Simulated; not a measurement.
# CH2FNSi: two vibrations frozen in

Aim: map the energy of CH₂FNSi, SMILES F[SiH]1C=N1 over two coordinates, and find its wells, ridges and stiffness.

Method: RHF/def2-TZVP; program: unnamed code.

## (1) Where the work starts

SMILES `F[SiH]1C=N1`, 6 atoms, charge 0, spin multiplicity 1.

Atoms are counted from 1 here; the program's logs count them from 0.

Bond lengths: F1–Si2 1.632 Å, Si2–C3 1.781 Å, Si2–N4 1.808 Å, Si2–H5 1.482 Å, C3–N4 1.302 Å, C3–H6 1.112 Å. Angles: F1–Si2–C3 122.2°, F1–Si2–N4 117.7°, F1–Si2–H5 108.8°, C3–Si2–N4 42.5°, C3–Si2–H5 128.0°, N4–Si2–H5 120.5°, Si2–C3–N4 69.8°, Si2–C3–H6 161.2°, N4–C3–H6 128.9°, Si2–N4–C3 67.6°.

Coordinates:

```
F     1.89202   -0.28992   -0.79074
Si    0.27393   -0.15261   -0.62783
C    -0.48065    0.46783    0.86136
N    -0.48127   -0.83447    0.86623
H    -0.35807   -0.35990   -1.95213
H    -0.84595    1.16907    1.64312
```

This geometry comes from a loose relaxation at PBE in a small basis, which is not shown.

## (2) Relaxing the molecule

File input.yaml:

```yaml
crystal:
  periodic: [false, false, false]
  atoms:
    - { symbol: F, position_ang: [1.892017, -0.289916, -0.790743] }
    - { symbol: Si, position_ang: [0.27393, -0.15261, -0.627833] }
    - { symbol: C, position_ang: [-0.48065, 0.467827, 0.861359] }
    - { symbol: "N", position_ang: [-0.481271, -0.834474, 0.866233] }
    - { symbol: H, position_ang: [-0.358071, -0.359896, -1.952132] }
    - { symbol: H, position_ang: [-0.845946, 1.169069, 1.643115] }
basis:
  gaussian: { orbitals: def2-TZVP }
hamiltonian:
  xc: hf
output:
  forces: true
relax:
  f_tol: 0.003
  max_steps: 120
```

Run with:

```bash
$ dft run input.yaml --threads 1 --pin off --max-ram 2560MiB --backend cpu --events-out ev --progress --plain --runs-dir out
```

The log of the run (excerpt; [...] marks lines left out):

```text
Warning: RAYON_NUM_THREADS=1 ignored (pool sized by the plan → 1); use --threads N
[...]
Functional definition: HF
[...]
1008 factors; their error is unknown
[...]
mean field -13114.34731657 eV, -481.9433746602 hartree, gradient 2.7e-5 eV, S^2 0.000000; 0 other end points of the search recorded, 0 dependent functions left out
[...]
reference -13114.34731657 eV, -481.9433746602 hartree; 19, 19 occupied and 123, 123 virtual orbitals, 1008 factors
relax step   1: F+E_penalty+E_count = -13114.34731657 eV  Δ(F+E_penalty+E_count) = +0.000e0 eV  max|allowed force component| = 2.538e0 eV/Å  Δτ_max = 0.0000 Å  (40 SCF iters, accepted)
[...]
relax step   7: F+E_penalty+E_count = -13114.59798469 eV  Δ(F+E_penalty+E_count) = -1.347e-5 eV  max|allowed force component| = 6.225e-3 eV/Å  Δτ_max = 0.0010 Å  (38 SCF iters, accepted)
[...]
relax step   8: F+E_penalty+E_count = -13114.59798657 eV  Δ(F+E_penalty+E_count) = -1.880e-6 eV  max|allowed force component| = 1.099e-3 eV/Å  Δτ_max = 0.0005 Å  (38 SCF iters, accepted)
1008 factors; their error is unknown
[...]
mean field -13114.59798657 eV, -481.9525866128 hartree, gradient 2.1e-5 eV, S^2 0.000000; 1 other end points of the search recorded, 0 dependent functions left out
[...]
reference -13114.59798657 eV, -481.9525866128 hartree; 19, 19 occupied and 123, 123 virtual orbitals, 1008 factors
Total energy: -13114.59798657 eV, -481.9525866128 hartree
Atom 0 at     1.821298    -0.284468    -0.786372 Å, force     0.000233    -0.000126     0.000034 eV/Å
Atom 1 at     0.273380    -0.188243    -0.593378 Å, force    -0.000447     0.000059    -0.000024 eV/Å
Atom 2 at    -0.465107     0.477978     0.836562 Å, force    -0.000226     0.000834     0.000819 eV/Å
Atom 3 at    -0.454833    -0.800650     0.840928 Å, force     0.000172    -0.000137     0.000128 eV/Å
Atom 4 at    -0.334090    -0.335401    -1.906042 Å, force    -0.000006     0.000182     0.000142 eV/Å
Atom 5 at    -0.840640     1.130784     1.608302 Å, force     0.000274    -0.000812    -0.001099 eV/Å
Dipole moment:    -0.128956     0.349674    -0.239837 e Å
```

Wall time 22 s (1 thread of Arm Neoverse V2, shared host); peak memory 0.24 GiB.

The steps of the relaxation:

```tsv
step	energy from step 1 (eV)	largest force component (eV/Å)
1	0.0000	2.5376
2	-0.1846	1.4391
3	-0.2453	0.3771
4	-0.2494	0.1847
5	-0.2499	0.2582
6	-0.2507	0.0119
7	-0.2507	0.0062
8	-0.2507	0.0011
```

Bond lengths before and after, largest changes first:

```tsv
bond	before (Å)	after (Å)	change (Å)
Si2–N4	1.808	1.721	-0.086
F1–Si2	1.632	1.563	-0.069
Si2–C3	1.781	1.742	-0.039
C3–H6	1.112	1.078	-0.034
Si2–H5	1.482	1.454	-0.028
C3–N4	1.302	1.279	-0.024
```

## (3) Reference: CH₂FNSi by itself

File input.yaml:

```yaml
crystal:
  periodic: [false, false, false]
  atoms:
    - { symbol: F, position_ang: [1.821298, -0.284468, -0.786372] }
    - { symbol: Si, position_ang: [0.27338, -0.188243, -0.593378] }
    - { symbol: C, position_ang: [-0.465107, 0.477978, 0.836562] }
    - { symbol: "N", position_ang: [-0.454833, -0.80065, 0.840928] }
    - { symbol: H, position_ang: [-0.33409, -0.335401, -1.906042] }
    - { symbol: H, position_ang: [-0.84064, 1.130784, 1.608302] }
basis:
  gaussian: { orbitals: def2-TZVP }
hamiltonian:
  xc: hf
phonons: {}
```

Run with:

```bash
$ dft run input.yaml --threads 1 --pin off --max-ram 2560MiB --backend cpu --events-out ev --progress --plain --runs-dir out
```

The log of the run (excerpt; [...] marks lines left out):

```text
Warning: RAYON_NUM_THREADS=1 ignored (pool sized by the plan → 1); use --threads N
[...]
[... 1 set-up line as earlier in the session ...]
[...]
1008 factors; their error is unknown
[...]
mean field -13114.59798658 eV, -481.9525866128 hartree, gradient 2.1e-5 eV, S^2 0.000000; 0 other end points of the search recorded, 0 dependent functions left out
[...]
reference -13114.59798658 eV, -481.9525866128 hartree; 19, 19 occupied and 123, 123 virtual orbitals, 1008 factors
[...]
1008 factors; their error is unknown
mean field -13114.59786293 eV, -481.9525820690 hartree, gradient 1.6e-6 eV, S^2 0.000000; 0 other end points of the search recorded, 0 dependent functions left out
[...]
reference -13114.59786293 eV, -481.9525820690 hartree; 19, 19 occupied and 123, 123 virtual orbitals, 1008 factors
[...]
1008 factors; their error is unknown
[...]
reference -13114.59792520 eV, -481.9525843574 hartree; 19, 19 occupied and 123, 123 virtual orbitals, 1008 factors
Total energy: -13114.59798658 eV, -481.9525866128 hartree
Atom 0 at     1.821298    -0.284468    -0.786372 Å, force     0.000237    -0.000126     0.000032 eV/Å
Atom 1 at     0.273380    -0.188243    -0.593378 Å, force    -0.000447     0.000068    -0.000012 eV/Å
Atom 2 at    -0.465107     0.477978     0.836562 Å, force    -0.000222     0.000805     0.000800 eV/Å
Atom 3 at    -0.454833    -0.800650     0.840928 Å, force     0.000169    -0.000122     0.000137 eV/Å
Atom 4 at    -0.334090    -0.335401    -1.906042 Å, force    -0.000010     0.000181     0.000135 eV/Å
Atom 5 at    -0.840640     1.130784     1.608302 Å, force     0.000273    -0.000807    -0.001092 eV/Å
Dipole moment:    -0.128956     0.349674    -0.239837 e Å
Vibrations: 311.88 331.23 682.83 802.68 857.06 930.42 942.66 1052.81 1319.79 1655.84 2434.74 3279.66 cm⁻¹, zero-point energy 0.905184 eV
```

It took 72 s on 1 thread of Arm Neoverse V2, shared host; peak memory 0.23 GiB.

## (4) The grid

First coordinate, normal mode 2 (331 cm⁻¹): 15 values from −1.75 amu½·Å. Second coordinate, normal mode 4 (803 cm⁻¹): 15 values from −0.919 amu½·Å.

Nothing else is relaxed (straight displacements along the two mass-weighted modes). Energies count from the relaxed molecule at the same level. Points are written as (first, second).

The patterns, per unit of each coordinate (Å):

```tsv
atom	x1	y1	z1	x2	y2	z2
F1	0.041	-0.020	-0.135	-0.076	0.002	0.008
Si2	0.066	0.011	0.081	0.015	-0.037	0.069
C3	-0.110	0.001	0.005	0.011	0.069	0.011
N4	-0.077	0.001	0.014	0.076	0.037	-0.176
H5	0.013	0.030	0.101	-0.027	-0.171	0.103
H6	-0.251	-0.005	-0.058	-0.155	-0.181	0.140
```

Of the runs on the grid, 3 are shown in the steps below; the others differ only in the two coordinates.

## (5) The run at (−1.50 amu½·Å, 0.263 amu½·Å)

File input.yaml:

```yaml
crystal:
  periodic: [false, false, false]
  atoms:
    - { symbol: F, position_ang: [1.739261, -0.253889, -0.582454] }
    - { symbol: Si, position_ang: [0.179125, -0.214964, -0.695929] }
    - { symbol: C, position_ang: [-0.298136, 0.493901, 0.831935] }
    - { symbol: "N", position_ang: [-0.319935, -0.792894, 0.774015] }
    - { symbol: H, position_ang: [-0.360997, -0.424705, -2.030426] }
    - { symbol: H, position_ang: [-0.505449, 1.090741, 1.731541] }
basis:
  gaussian: { orbitals: def2-TZVP }
hamiltonian:
  xc: hf
output:
  forces: true
```

Run with:

```bash
$ dft run input.yaml --threads 1 --pin off --max-ram 2560MiB --backend cpu --events-out ev --progress --plain --runs-dir out
```

The log of the run (excerpt; [...] marks lines left out):

```text
Warning: RAYON_NUM_THREADS=1 ignored (pool sized by the plan → 1); use --threads N
[...]
[... 1 set-up line as earlier in the session ...]
[...]
1008 factors; their error is unknown
[...]
mean field -13114.04499021 eV, -481.9322643712 hartree, gradient 2.0e-5 eV, S^2 0.000000; 0 other end points of the search recorded, 0 dependent functions left out
[...]
reference -13114.04499021 eV, -481.9322643712 hartree; 19, 19 occupied and 123, 123 virtual orbitals, 1008 factors
Total energy: -13114.04499021 eV, -481.9322643712 hartree
Atom 0 at     1.739261    -0.253889    -0.582454 Å, force     0.821918    -0.203360    -1.702961 eV/Å
Atom 1 at     0.179125    -0.214964    -0.695929 Å, force     1.366647     1.015774     0.263543 eV/Å
Atom 2 at    -0.298136     0.493901     0.831935 Å, force    -1.022321    -0.515521     0.224597 eV/Å
Atom 3 at    -0.319935    -0.792894     0.774015 Å, force    -1.317457    -0.144646     1.885503 eV/Å
Atom 4 at    -0.360997    -0.424705    -2.030426 Å, force     0.053171     0.113529     0.052858 eV/Å
Atom 5 at    -0.505449     1.090741     1.731541 Å, force     0.098041    -0.265775    -0.723540 eV/Å
Dipole moment:    -0.236317     0.301234    -0.419768 e Å
```

Wall time 2.2 s (1 thread of Arm Neoverse V2, shared host); peak memory 0.23 GiB.

Energy on the map's scale: 53 kJ/mol.

## (6) The run at (1.00 amu½·Å, −0.394 amu½·Å)

File input.yaml:

```yaml
crystal:
  periodic: [false, false, false]
  atoms:
    - { symbol: F, position_ang: [1.892645, -0.305269, -0.924008] }
    - { symbol: Si, position_ang: [0.332931, -0.162404, -0.540129] }
    - { symbol: C, position_ang: [-0.578913, 0.45236, 0.837317] }
    - { symbol: "N", position_ang: [-0.561497, -0.81402, 0.923962] }
    - { symbol: H, position_ang: [-0.310144, -0.238543, -1.845697] }
    - { symbol: H, position_ang: [-1.030264, 1.197061, 1.495603] }
basis:
  gaussian: { orbitals: def2-TZVP }
hamiltonian:
  xc: hf
output:
  forces: true
```

Run with:

```bash
$ dft run input.yaml --threads 1 --pin off --max-ram 2560MiB --backend cpu --events-out ev --progress --plain --runs-dir out
```

The log of the run (excerpt; [...] marks lines left out):

```text
Warning: RAYON_NUM_THREADS=1 ignored (pool sized by the plan → 1); use --threads N
[...]
[... 1 set-up line as earlier in the session ...]
[...]
1008 factors; their error is unknown
[...]
mean field -13114.23094596 eV, -481.9390981190 hartree, gradient 1.2e-5 eV, S^2 0.000000; 0 other end points of the search recorded, 0 dependent functions left out
[...]
reference -13114.23094596 eV, -481.9390981190 hartree; 19, 19 occupied and 123, 123 virtual orbitals, 1008 factors
Total energy: -13114.23094596 eV, -481.9390981190 hartree
Atom 0 at     1.892645    -0.305269    -0.924008 Å, force    -1.636594     0.224637     1.223958 eV/Å
Atom 1 at     0.332931    -0.162404    -0.540129 Å, force    -0.206627    -0.817448     0.306934 eV/Å
Atom 2 at    -0.578913     0.452360     0.837317 Å, force     0.548777     0.768954     0.220381 eV/Å
Atom 3 at    -0.561497    -0.814020     0.923962 Å, force     1.170625     0.455450    -1.740354 eV/Å
Atom 4 at    -0.310144    -0.238543    -1.845697 Å, force     0.003255    -0.181617     0.082864 eV/Å
Atom 5 at    -1.030264     1.197061     1.495603 Å, force     0.120563    -0.449977    -0.093783 eV/Å
Dipole moment:    -0.086244     0.392876    -0.156666 e Å
```

Wall time 2.1 s (1 thread of Arm Neoverse V2, shared host); peak memory 0.23 GiB.

On the map this point reads 35 kJ/mol.

## (7) The run at (0.00 amu½·Å, 0.000 amu½·Å)

File input.yaml:

```yaml
crystal:
  periodic: [false, false, false]
  atoms:
    - { symbol: F, position_ang: [1.821298, -0.284468, -0.786372] }
    - { symbol: Si, position_ang: [0.27338, -0.188243, -0.593378] }
    - { symbol: C, position_ang: [-0.465107, 0.477978, 0.836562] }
    - { symbol: "N", position_ang: [-0.454833, -0.80065, 0.840928] }
    - { symbol: H, position_ang: [-0.33409, -0.335401, -1.906042] }
    - { symbol: H, position_ang: [-0.84064, 1.130784, 1.608302] }
basis:
  gaussian: { orbitals: def2-TZVP }
hamiltonian:
  xc: hf
output:
  forces: true
```

Run with:

```bash
$ dft run input.yaml --threads 1 --pin off --max-ram 2560MiB --backend cpu --events-out ev --progress --plain --runs-dir out
```

The log of the run (excerpt; [...] marks lines left out):

```text
Warning: RAYON_NUM_THREADS=1 ignored (pool sized by the plan → 1); use --threads N
[...]
[... 1 set-up line as earlier in the session ...]
[...]
1008 factors; their error is unknown
[...]
mean field -13114.59798658 eV, -481.9525866128 hartree, gradient 2.1e-5 eV, S^2 0.000000; 0 other end points of the search recorded, 0 dependent functions left out
[...]
reference -13114.59798658 eV, -481.9525866128 hartree; 19, 19 occupied and 123, 123 virtual orbitals, 1008 factors
Total energy: -13114.59798658 eV, -481.9525866128 hartree
Atom 0 at     1.821298    -0.284468    -0.786372 Å, force     0.000237    -0.000126     0.000032 eV/Å
Atom 1 at     0.273380    -0.188243    -0.593378 Å, force    -0.000447     0.000068    -0.000012 eV/Å
Atom 2 at    -0.465107     0.477978     0.836562 Å, force    -0.000222     0.000805     0.000800 eV/Å
Atom 3 at    -0.454833    -0.800650     0.840928 Å, force     0.000169    -0.000122     0.000137 eV/Å
Atom 4 at    -0.334090    -0.335401    -1.906042 Å, force    -0.000010     0.000181     0.000135 eV/Å
Atom 5 at    -0.840640     1.130784     1.608302 Å, force     0.000273    -0.000807    -0.001092 eV/Å
Dipole moment:    -0.128956     0.349674    -0.239837 e Å
```

Wall time 2.1 s (1 thread of Arm Neoverse V2, shared host); peak memory 0.23 GiB.

That is 0 kJ/mol from the zero.

## (8) All points together

225 points were computed. Energies in kJ/mol, from the relaxed molecule at the same level:

| normal mode 4 (803 cm⁻¹) (amu½·Å) ↓, normal mode 2 (331 cm⁻¹) (amu½·Å) → | −1.75 | −1.50 | −1.25 | −1.00 | −0.75 | −0.50 | −0.25 | 0.00 | 0.25 | 0.50 | 0.75 | 1.00 | 1.25 | 1.50 | 1.75 |
| --- | --- | --- | --- | --- | --- | --- | --- | --- | --- | --- | --- | --- | --- | --- | --- |
| 0.919 | 196 | 181 | 170 | 160 | 152 | 146 | 142 | 139 | 137 | 137 | 139 | 144 | 151 | 161 | 175 |
| 0.787 | 154 | 139 | 126 | 116 | 109 | 103 | 99 | 96 | 96 | 97 | 100 | 106 | 115 | 126 | 141 |
| 0.656 | 122 | 106 | 93 | 83 | 75 | 69 | 65 | 63 | 63 | 65 | 70 | 76 | 86 | 99 | 114 |
| 0.525 | 98 | 81 | 68 | 58 | 49 | 44 | 40 | 38 | 39 | 41 | 46 | 54 | 64 | 78 | 94 |
| 0.394 | 81 | 64 | 50 | 40 | 31 | 25 | 22 | 21 | 21 | 24 | 30 | 38 | 49 | 63 | 80 |
| 0.263 | 71 | 53 | 39 | 28 | 19 | 13 | 10 | 9 | 10 | 13 | 19 | 27 | 39 | 53 | 70 |
| 0.131 | 66 | 48 | 33 | 22 | 13 | 7 | 3 | 2 | 3 | 7 | 13 | 22 | 33 | 47 | 65 |
| 0.000 | 65 | 47 | 32 | 20 | 11 | 5 | 1 | 0 | 1 | 5 | 11 | 20 | 32 | 46 | 64 |
| −0.131 | 69 | 50 | 35 | 23 | 13 | 7 | 3 | 2 | 3 | 7 | 13 | 22 | 34 | 48 | 66 |
| −0.263 | 76 | 57 | 41 | 29 | 19 | 13 | 9 | 7 | 8 | 12 | 18 | 27 | 39 | 54 | 71 |
| −0.394 | 87 | 67 | 51 | 38 | 28 | 21 | 17 | 16 | 17 | 20 | 27 | 35 | 47 | 62 | 79 |
| −0.525 | 100 | 80 | 64 | 50 | 40 | 33 | 29 | 27 | 28 | 31 | 37 | 46 | 58 | 72 | 89 |
| −0.656 | 117 | 96 | 79 | 65 | 55 | 47 | 42 | 40 | 41 | 44 | 50 | 59 | 70 | 85 | 102 |
| −0.787 | 135 | 114 | 97 | 83 | 72 | 64 | 59 | 56 | 57 | 60 | 66 | 74 | 85 | 99 | 116 |
| −0.919 | 156 | 134 | 117 | 102 | 91 | 82 | 77 | 74 | 74 | 77 | 83 | 91 | 102 | 116 | 133 |

On the same grid, largest force on an atom (eV/Å):

| normal mode 4 (803 cm⁻¹) (amu½·Å) ↓, normal mode 2 (331 cm⁻¹) (amu½·Å) → | −1.75 | −1.50 | −1.25 | −1.00 | −0.75 | −0.50 | −0.25 | 0.00 | 0.25 | 0.50 | 0.75 | 1.00 | 1.25 | 1.50 | 1.75 |
| --- | --- | --- | --- | --- | --- | --- | --- | --- | --- | --- | --- | --- | --- | --- | --- |
| 0.919 | 11.9 | 12.1 | 12.1 | 12.1 | 12.1 | 12.0 | 11.8 | 11.5 | 11.2 | 10.8 | 10.4 | 9.9 | 9.3 | 8.8 | 8.2 |
| 0.787 | 9.3 | 9.4 | 9.4 | 9.5 | 9.4 | 9.3 | 9.2 | 9.0 | 8.7 | 8.4 | 8.0 | 7.6 | 7.2 | 6.8 | 6.6 |
| 0.656 | 7.1 | 7.1 | 7.2 | 7.2 | 7.1 | 7.1 | 6.9 | 6.8 | 6.6 | 6.3 | 6.0 | 5.7 | 5.4 | 5.3 | 5.3 |
| 0.525 | 5.2 | 5.2 | 5.3 | 5.3 | 5.2 | 5.2 | 5.1 | 4.9 | 4.8 | 4.6 | 4.3 | 4.1 | 4.2 | 4.2 | 4.2 |
| 0.394 | 3.6 | 3.6 | 3.6 | 3.6 | 3.6 | 3.6 | 3.5 | 3.4 | 3.2 | 3.1 | 3.0 | 3.1 | 3.2 | 3.3 | 3.4 |
| 0.263 | 2.3 | 2.3 | 2.3 | 2.3 | 2.2 | 2.2 | 2.1 | 2.0 | 1.9 | 1.9 | 2.1 | 2.2 | 2.3 | 2.5 | 2.7 |
| 0.131 | 2.6 | 2.0 | 1.5 | 1.2 | 1.1 | 1.1 | 1.0 | 0.9 | 1.0 | 1.1 | 1.3 | 1.5 | 1.7 | 1.9 | 2.3 |
| 0.000 | 3.2 | 2.6 | 2.0 | 1.5 | 1.1 | 0.7 | 0.3 | 0.0 | 0.3 | 0.6 | 0.9 | 1.3 | 1.7 | 2.1 | 2.5 |
| −0.131 | 3.7 | 3.1 | 2.6 | 2.1 | 1.7 | 1.3 | 0.9 | 0.8 | 0.8 | 0.9 | 1.2 | 1.5 | 1.9 | 2.3 | 2.6 |
| −0.263 | 4.2 | 3.7 | 3.1 | 2.7 | 2.2 | 1.8 | 1.5 | 1.4 | 1.5 | 1.5 | 1.6 | 1.8 | 2.1 | 2.5 | 2.8 |
| −0.394 | 4.7 | 4.1 | 3.6 | 3.1 | 2.7 | 2.3 | 1.9 | 2.0 | 2.0 | 2.0 | 2.1 | 2.1 | 2.4 | 2.7 | 3.0 |
| −0.525 | 5.0 | 4.5 | 4.0 | 3.5 | 3.1 | 2.7 | 2.4 | 2.4 | 2.4 | 2.5 | 2.5 | 2.5 | 2.6 | 2.9 | 3.2 |
| −0.656 | 5.3 | 4.8 | 4.3 | 3.9 | 3.4 | 3.0 | 2.8 | 2.8 | 2.8 | 2.8 | 2.8 | 2.9 | 2.9 | 3.1 | 3.4 |
| −0.787 | 5.6 | 5.1 | 4.6 | 4.1 | 3.7 | 3.3 | 3.1 | 3.1 | 3.1 | 3.1 | 3.1 | 3.1 | 3.2 | 3.3 | 3.6 |
| −0.919 | 5.8 | 5.3 | 4.8 | 4.4 | 4.0 | 3.6 | 3.3 | 3.3 | 3.3 | 3.3 | 3.3 | 3.4 | 3.4 | 3.5 | 3.8 |

## (9) What came out

| quantity | value |
| --- | --- |
| lowest point | (0.00 amu½·Å, 0.000 amu½·Å), 0 kJ/mol |
| highest computed point | (−1.75 amu½·Å, 0.919 amu½·Å), 196 kJ/mol above the lowest |
| largest force on an atom (eV/Å) | 0.0 at (0.00 amu½·Å, 0.000 amu½·Å) to 12.1 at (−1.00 amu½·Å, 0.919 amu½·Å); 0.0 at the lowest point |
| time for the whole task | 9.7 min on 1 thread, shared host |

In words: The lowest computed point is at (0.00 amu½·Å, 0.000 amu½·Å), which is the relaxed molecule at the same level itself. It is the only kind of minimum in the scanned range. The highest computed point, (−1.75 amu½·Å, 0.919 amu½·Å), lies 196 kJ/mol above the lowest. Round the minimum the two coordinates are nearly uncoupled.
